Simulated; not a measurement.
# ZrCl4: geometry optimisation

Aim: relax ZrCl4 at this level.

The runs use an electronic-structure code; RHF/def2-SVP.

## Step 1: The starting structure

SMILES `[Cl][Zr]([Cl])([Cl])[Cl]`, 5 atoms, charge 0, spin multiplicity 1.

Atoms are counted from 1 here; the program's logs count them from 0.

Bond lengths: Cl1–Zr2 2.333 Å, Zr2–Cl3 2.333 Å, Zr2–Cl4 2.333 Å, Zr2–Cl5 2.333 Å. Angles: Cl1–Zr2–Cl3 109.5°, Cl1–Zr2–Cl4 109.5°, Cl1–Zr2–Cl5 109.5°, Cl3–Zr2–Cl4 109.5°, Cl3–Zr2–Cl5 109.5°, Cl4–Zr2–Cl5 109.5°.

Geometry (Å):

```mol
Cl4Zr
  3D, bonds by distance, orders not assigned

  5  4  0  0  0  0  0  0  0  0999 V2000
   -0.1109   -0.2325    2.3186 Cl  0  0
    0.0001   -0.0000   -0.0001 Zr  0  0
    1.5568   -1.5103   -0.8595 Cl  0  0
   -2.0970   -0.4332   -0.9259 Cl  0  0
    0.6510    2.1760   -0.5331 Cl  0  0
  1  2  8  0
  2  3  8  0
  2  4  8  0
  2  5  8  0
M  END
```

## Step 2: Relaxation

input.yaml reads:

```yaml
crystal:
  periodic: [false, false, false]
  atoms:
    - { symbol: Cl, position_ang: [-0.110868, -0.232473, 2.318621] }
    - { symbol: Zr, position_ang: [0.000111, -2.0e-06, -6.5e-05] }
    - { symbol: Cl, position_ang: [1.556774, -1.510334, -0.859548] }
    - { symbol: Cl, position_ang: [-2.096992, -0.433211, -0.925887] }
    - { symbol: Cl, position_ang: [0.650964, 2.17603, -0.533121] }
basis:
  gaussian: { orbitals: def2-SVP }
hamiltonian:
  xc: hf
output:
  forces: true
relax:
  f_tol: 0.003
  max_steps: 120
```

Command:

```sh
$ dft run input.yaml --threads 1 --pin off --max-ram 2560MiB --backend cpu --events-out ev --progress --plain --runs-dir out
```

Log, cut to the lines that bear on the results:

```text
Warning: RAYON_NUM_THREADS=1 ignored (pool sized by the plan → 1); use --threads N
[...]
Functional definition: HF
[...]
1031 factors; integrals over basis functions are off by at most 1.4e-4 eV
[...]
mean field -51274.08143160 eV, -1884.2877377905 hartree, gradient 8.6e-6 eV, S^2 0.000000; 0 other end points of the search recorded, 0 dependent functions left out
[...]
reference -51274.08143160 eV, -1884.2877377905 hartree; 40, 40 occupied and 63, 63 virtual orbitals, 1031 factors
relax step   1: F+E_penalty+E_count = -51274.08143160 eV  Δ(F+E_penalty+E_count) = +0.000e0 eV  max|allowed force component| = 2.831e-1 eV/Å  Δτ_max = 0.0000 Å  (27 SCF iters, accepted)
[...]
relax step   3: F+E_penalty+E_count = -51274.08959507 eV  Δ(F+E_penalty+E_count) = -3.374e-3 eV  max|allowed force component| = 3.229e-3 eV/Å  Δτ_max = 0.0096 Å  (27 SCF iters, accepted)
[...]
relax step   4: F+E_penalty+E_count = -51274.08959612 eV  Δ(F+E_penalty+E_count) = -1.057e-6 eV  max|allowed force component| = 2.962e-5 eV/Å  Δτ_max = 0.0002 Å  (17 SCF iters, accepted)
1031 factors; integrals over basis functions are off by at most 1.3e-4 eV
[...]
mean field -51274.08959612 eV, -1884.2880378313 hartree, gradient 1.4e-5 eV, S^2 0.000000; 1 other end points of the search recorded, 0 dependent functions left out
[...]
reference -51274.08959612 eV, -1884.2880378313 hartree; 40, 40 occupied and 63, 63 virtual orbitals, 1031 factors
Total energy: -51274.08959612 eV, -1884.2880378313 hartree
Atom 0 at    -0.111434    -0.233940     2.333117 Å, force     0.000001    -0.000002     0.000017 eV/Å
Atom 1 at    -0.000002     0.000002    -0.000000 Å, force     0.000030    -0.000002    -0.000017 eV/Å
Atom 2 at     1.566386    -1.519555    -0.864854 Å, force    -0.000015     0.000016     0.000008 eV/Å
Atom 3 at    -2.110052    -0.435937    -0.931786 Å, force    -0.000015    -0.000004    -0.000008 eV/Å
Atom 4 at     0.655091     2.189439    -0.536476 Å, force    -0.000001    -0.000008     0.000001 eV/Å
Dipole moment:    -0.000001     0.000000     0.000001 e Å
```

Run time: 11 s. Hardware: 1 thread of Arm Neoverse V2, shared host; peak memory 0.23 GiB.

The steps of the relaxation:

| step | energy from step 1 (eV) | largest force component (eV/Å) |
| --- | --- | --- |
| 1 | 0.0000 | 0.2831 |
| 2 | -0.0048 | 0.1765 |
| 3 | -0.0082 | 0.0032 |
| 4 | -0.0082 | 0.0000 |

Bonds that changed most:

```
   bond  before (Å)  after (Å)  change (Å)
Zr2–Cl4       2.333      2.347      +0.015
Cl1–Zr2       2.333      2.347      +0.015
Zr2–Cl5       2.333      2.347      +0.014
Zr2–Cl3       2.333      2.347      +0.014
```

## Step 3: Results

| quantity | value |
| --- | --- |
| energy gained | 0.0082 eV |
| root mean square move | 0.013 Å |
| dipole moment | 0.00 D |

What this shows: Bond lengths: Cl1–Zr2 2.347 Å, Zr2–Cl3 2.347 Å, Zr2–Cl4 2.347 Å, Zr2–Cl5 2.347 Å. Angles: Cl1–Zr2–Cl3 109.5°, Cl1–Zr2–Cl4 109.5°, Cl1–Zr2–Cl5 109.5°, Cl3–Zr2–Cl4 109.5°, Cl3–Zr2–Cl5 109.5°, Cl4–Zr2–Cl5 109.5°. No frequencies were computed here.
